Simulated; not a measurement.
# One shape, several levels: KNH2 (SMILES [NH2][K])

We compute a comparison of 6 runs (HF/STO-3G, B3LYP/STO-3G, UB3LYP/STO-3G, UPBE/STO-3G, wB97M-V/STO-3G, CCSD/STO-3G) of KNH2. 

The calculation is run with an electronic-structure code.

54 further runs of the same task are left out: 5 that didn't finish, 49 set aside as unsound or not needed.

### 1 The system as given

KNH2 has 4 atoms, charge 0, and is taken as a singlet. SMILES: `[NH2][K]`. The H3–N1 distance was set to 2.036 Å, away from the relaxed value. At this shape a bond of the SMILES string is far longer than usual.

Bond lengths: N1–K2 2.387 Å, N1–H4 1.018 Å. Angles: K2–N1–H4 128.4°.

### 2 The energy at HF/STO-3G (run 1)

Input file run.yaml:

```yaml
crystal:
  periodic: [false, false, false]
  atoms:
    - {symbol: N, position_ang: [0.710934, 0.428714, -0.282505]}
    - {symbol: K, position_ang: [2.692134, -0.001186, 0.977695]}
    - {symbol: H, position_ang: [-1.148700, -0.357700, -0.023700]}
    - {symbol: H, position_ang: [0.590534, 1.049614, -1.080005]}
basis:
  gaussian:
    orbitals: STO-3G
accuracy: high
hamiltonian:
  xc: hf
```

The run is started by

```bash
$ dft run run.yaml --threads 1 --pin off --max-ram 2610MiB --events-out events.jsonl --progress --plain --runs-dir runs
```

Log:

```text
Warning: RAYON_NUM_THREADS=1 ignored (pool sized by the plan → 1); use --threads N
Functional definition: HF
  name "HF"
  exchange = exact_x
  correlation = 0
401 factors; integrals over basis functions are off by at most 9.0e-9 eV
mean field evaluation 1: about -17619.7153 eV, gradient 3.0e1 eV
mean field evaluation 2: about -17619.7453 eV, gradient 3.0e1 eV
mean field evaluation 4: about -17623.6220 eV, gradient 1.3e0 eV
mean field evaluation 8: about -17623.6438 eV, gradient 1.3e-3 eV
mean field -17623.64383338 eV, -647.6569651418 hartree, gradient 6.7e-8 eV, S^2 0.000000; 0 other end points of the search recorded, 0 dependent functions left out
reference -17623.64383338 eV, -647.6569651418 hartree; 14, 14 occupied and 6, 6 virtual orbitals, 401 factors
Total energy: -17623.64383338 eV, -647.6569651418 hartree
```

Run time: 0.16 s. Hardware: 1 thread of Arm Neoverse V1, shared host.

### 3 A single-point energy at B3LYP/STO-3G (run 2)

Input file in.yaml:

```yaml
crystal:
  periodic: [false, false, false]
  atoms:
    - {symbol: "N", position_ang: [0.710934, 0.428714, -0.282505]}
    - {symbol: K, position_ang: [2.692134, -0.001186, 0.977695]}
    - {symbol: H, position_ang: [-1.148700, -0.357700, -0.023700]}
    - {symbol: H, position_ang: [0.590534, 1.049614, -1.080005]}
basis:
  gaussian: {orbitals: STO-3G}
hamiltonian: {xc: {name: B3LYP}}
accuracy: high
```

The run is started by

```bash
$ dft run in.yaml --threads 1 --pin off --max-ram 2610MiB --events-out events.jsonl --progress --plain --runs-dir runs
```

Log:

```text
Warning: RAYON_NUM_THREADS=1 ignored (pool sized by the plan → 1); use --threads N
Functional definition: B3LYP
  name "B3LYP"
  parameter a0 = 0.2
  parameter ax = 0.72
  parameter ac = 0.81
  exchange = (1 - a0 - ax)*slater_x + ax*b88_x + a0*exact_x
  correlation = (1 - ac)*vwn_rpa_c + ac*lyp_c
401 factors; integrals over basis functions are off by at most 9.0e-9 eV
mean field evaluation 1: about -17648.5362 eV, gradient 3.3e1 eV
mean field evaluation 2: about -17596.3659 eV, gradient 9.2e1 eV
mean field evaluation 4: about -17630.2237 eV, gradient 5.4e1 eV
mean field evaluation 8: about -17653.1046 eV, gradient 3.6e-1 eV
mean field evaluation 16: about -17653.0895 eV, gradient 1.9e-3 eV
mean field evaluation 32: about -17653.0093 eV, gradient 1.3e0 eV
mean field -17653.08946339 eV, -648.7390720856 hartree, gradient 6.7e-8 eV, S^2 0.000000; 3 other end points of the search recorded, 0 dependent functions left out
reference -17653.08949261 eV, -648.7390731595 hartree; 14, 14 occupied and 6, 6 virtual orbitals, 401 factors
Total energy: -17653.08949261 eV, -648.7390731595 hartree
```

It took 2.3 s on 1 thread of Arm Neoverse V1, shared host; peak memory 0.11 GiB.

Run 3 isn't shown in full; the table further down has it.

### 4 The energy at UPBE/STO-3G (run 4)

Input file job.yaml:

```yaml
crystal:
  periodic: [false, false, false]
  atoms:
    - symbol: "N"
      position_ang: [0.710934, 0.428714, -0.282505]
    - symbol: K
      position_ang: [2.692134, -0.001186, 0.977695]
    - symbol: H
      position_ang: [-1.148700, -0.357700, -0.023700]
    - symbol: H
      position_ang: [0.590534, 1.049614, -1.080005]
basis:
  gaussian: {orbitals: STO-3G}
magnetization: {spin_polarized: true}
hamiltonian: {xc: pbe}
accuracy: high
```

The run is started by

```bash
$ dft run job.yaml --threads 1 --pin off --max-ram 2610MiB --events-out events.jsonl --progress --plain --runs-dir runs
```

Log:

```text
Warning: RAYON_NUM_THREADS=1 ignored (pool sized by the plan → 1); use --threads N
Functional definition: PBE
  name "PBE"
  parameter kappa = 0.804
  parameter beta = 0.06672455060314922
  exchange = pbe_x(kappa = kappa, mu = beta*pi^2/3)
  correlation = pbe_c(beta = beta)
401 factors; integrals over basis functions are off by at most 9.0e-9 eV
mean field evaluation 1: about -17640.3170 eV, gradient 2.5e1 eV
mean field evaluation 2: about -17575.0329 eV, gradient 7.5e1 eV
mean field evaluation 4: about -17625.1193 eV, gradient 3.3e1 eV
mean field evaluation 8: about -17644.8248 eV, gradient 4.9e0 eV
mean field evaluation 16: about -17645.2950 eV, gradient 2.8e-3 eV
mean field evaluation 32: about -17641.6007 eV, gradient 1.7e1 eV
mean field -17645.94882917 eV, -648.4766586182 hartree, gradient 2.4e-8 eV, S^2 1.148223; 5 other end points of the search recorded, 0 dependent functions left out
reference -17645.94883158 eV, -648.4766587069 hartree; 14, 14 occupied and 6, 6 virtual orbitals, 401 factors
Total energy: -17645.94883158 eV, -648.4766587069 hartree
```

Run time: 8.7 s. Hardware: 1 thread of Arm Neoverse V1, shared host; peak memory 0.15 GiB.

Run 5 isn't shown in full; the table further down has it.

### 5 A single-point energy at CCSD/STO-3G (run 6)

Changes to in.yaml since step 3:

```diff
@@ -8,4 +8,9 @@
 basis:
-  gaussian: {orbitals: STO-3G}
-hamiltonian: {xc: {name: B3LYP}}
+  gaussian:
+    orbitals: STO-3G
+correlation:
+  method: ccsd
+  frozen_orbitals: {H: 0, K: 5, "N": 1}
 accuracy: high
+scf:
+  omitted_lower_state_checks: [cluster_reference, increment]
```

The run is started by

```bash
$ dft run in.yaml --threads 1 --pin off --max-ram 2610MiB --events-out events.jsonl --progress --plain --runs-dir runs
```

Log:

```text
Warning: RAYON_NUM_THREADS=1 ignored (pool sized by the plan → 1); use --threads N
Functional definition: HF
  name "HF"
  exchange = exact_x
  correlation = 0
these checks for a lower state are left out or cut short: cluster_reference, increment
401 factors; integrals over basis functions are off by at most 9.0e-9 eV
mean field evaluation 1: about -17619.7153 eV, gradient 3.0e1 eV
mean field evaluation 2: about -17619.7453 eV, gradient 3.0e1 eV
mean field evaluation 4: about -17623.6220 eV, gradient 1.3e0 eV
mean field evaluation 8: about -17623.6438 eV, gradient 1.3e-3 eV
mean field -17623.64383338 eV, -647.6569651418 hartree, gradient 6.7e-8 eV, S^2 0.000000; 0 other end points of the search recorded, 0 dependent functions left out; unrestricted orbitals would lower it
6 core orbitals not correlated: weight in the atoms' cores, before any rotation towards them, 1.000 or more for the frozen orbitals, at most 0.000 for the correlated occupied ones
reference -17623.64383338 eV, -647.6569651418 hartree; 8, 8 occupied and 6, 6 virtual orbitals, 401 factors
second order -2.96004028 eV of doubles, -0.00000000 eV of singles
cycle   1  -3.54042930 eV  change   -5.8e-1 eV  update   1.7e-1
cycle   2  -4.11925404 eV  change   -5.8e-1 eV  update   8.5e-2
cycle   3  -4.36053483 eV  change   -2.4e-1 eV  update   5.2e-2
cycle   4  -4.38200441 eV  change   -2.1e-2 eV  update   2.0e-2
cycle   5  -4.38509123 eV  change   -3.1e-3 eV  update   9.1e-3
cycle   6  -4.40156502 eV  change   -1.6e-2 eV  update   5.4e-3
cycle   7  -4.40207132 eV  change   -5.1e-4 eV  update   2.4e-3
cycle   8  -4.39938389 eV  change    2.7e-3 eV  update   1.0e-3
cycle   9  -4.40080262 eV  change   -1.4e-3 eV  update   3.9e-4
cycle  10  -4.40098324 eV  change   -1.8e-4 eV  update   1.4e-4
cycle  11  -4.40094078 eV  change    4.2e-5 eV  update   6.3e-5
cycle  12  -4.40095248 eV  change   -1.2e-5 eV  update   3.6e-5
cycle  13  -4.40094701 eV  change    5.5e-6 eV  update   3.0e-5
cycle  14  -4.40095463 eV  change   -7.6e-6 eV  update   2.8e-5
cycle  15  -4.40094635 eV  change    8.3e-6 eV  update   2.9e-5
cycle  16  -4.40094054 eV  change    5.8e-6 eV  update   2.8e-5
cycle  17  -4.40094364 eV  change   -3.1e-6 eV  update   2.6e-5
cycle  18  -4.40093595 eV  change    7.7e-6 eV  update   2.6e-5
cycle  19  -4.40093795 eV  change   -2.0e-6 eV  update   2.3e-5
cycle  20  -4.40095146 eV  change   -1.4e-5 eV  update   1.2e-5
cycle  21  -4.40095366 eV  change   -2.2e-6 eV  update   6.0e-6
cycle  22  -4.40095617 eV  change   -2.5e-6 eV  update   2.7e-6
cycle  23  -4.40095661 eV  change   -4.5e-7 eV  update   1.9e-6
cycle  24  -4.40095711 eV  change   -5.0e-7 eV  update   1.2e-6
cycle  25  -4.40095645 eV  change    6.6e-7 eV  update   8.7e-7
cycle  26  -4.40095599 eV  change    4.6e-7 eV  update   6.2e-7
cycle  27  -4.40095583 eV  change    1.6e-7 eV  update   3.7e-7
cycle  28  -4.40095592 eV  change   -8.5e-8 eV  update   1.5e-7
cycle  29  -4.40095610 eV  change   -1.8e-7 eV  update   7.3e-8
cycle  30  -4.40095617 eV  change   -6.6e-8 eV  update   3.1e-8
cycle  31  -4.40095618 eV  change   -1.7e-8 eV  update   1.8e-8
cycle  32  -4.40095619 eV  change   -6.1e-9 eV  update   1.6e-8
cycle  33  -4.40095619 eV  change   -4.7e-9 eV  update   1.5e-8
cycle  34  -4.40095620 eV  change   -2.4e-9 eV  update   1.5e-8
cycle  35  -4.40095620 eV  change    1.3e-9 eV  update   1.5e-8
cycle  36  -4.40095619 eV  change   2.1e-10 eV  update   1.4e-8
cycle  37  -4.40095619 eV  change    4.9e-9 eV  update   1.4e-8
cycle  38  -4.40095619 eV  change    1.7e-9 eV  update   1.1e-8
cycle  39  -4.40095618 eV  change    4.3e-9 eV  update   9.4e-9
cycle  40  -4.40095619 eV  change   -2.1e-9 eV  update   6.8e-9
cycle  41  -4.40095619 eV  change   -1.6e-9 eV  update   4.1e-9
cycle  42  -4.40095619 eV  change  -3.0e-10 eV  update   2.0e-9
Total energy: -17628.04478957 eV, -647.8186972987 hartree
Checks for a lower state left out: cluster_reference, increment
```

It took 0.28 s on 1 thread of Arm Neoverse V1, shared host.

### 6 Overview of the runs

| run | level | frozen core orbitals | energy (Eh) | wall time |
| --- | --- | --- | --- | --- |
| 1 | HF/STO-3G | – | -647.656965 | 0.16 s |
| 2 | B3LYP/STO-3G | – | -648.739073 | 2.3 s |
| 3 | UB3LYP/STO-3G | – | -648.775845 | 11 s |
| 4 | UPBE/STO-3G | – | -648.476659 | 8.7 s |
| 5 | wB97M-V/STO-3G | – | -648.771541 | 33 s |
| 6 | CCSD/STO-3G | 6 | -647.818697 | 0.28 s |

### 7 What came out

| quantity | value |
| --- | --- |
| run 6: total energy | -647.81870 Eh |
| run 6: correlation energy (6 core orbitals frozen) | -161.7 mEh |
| run 6: T1 diagnostic | 0.044 |

Totals of different functionals can't be ranked against each other. In run 6 the T1 diagnostic is large, so a single reference may not serve. In run 6 the log says that unrestricted orbitals would lower the reference, so the values rest on an unstable closed-shell determinant (other closed-shell runs at this shape may share the fault). In runs 1, 2, 3, 4, 5, 6 the basis is minimal, so the values are rough. Spin contamination of the reference: run 3 ⟨S²⟩ = 1.22, run 4 ⟨S²⟩ = 1.15. Where it is this large, the reference is a mixture of spin states, and values that rest on it are in doubt. All runs together took 55 s, the longest 33 s.
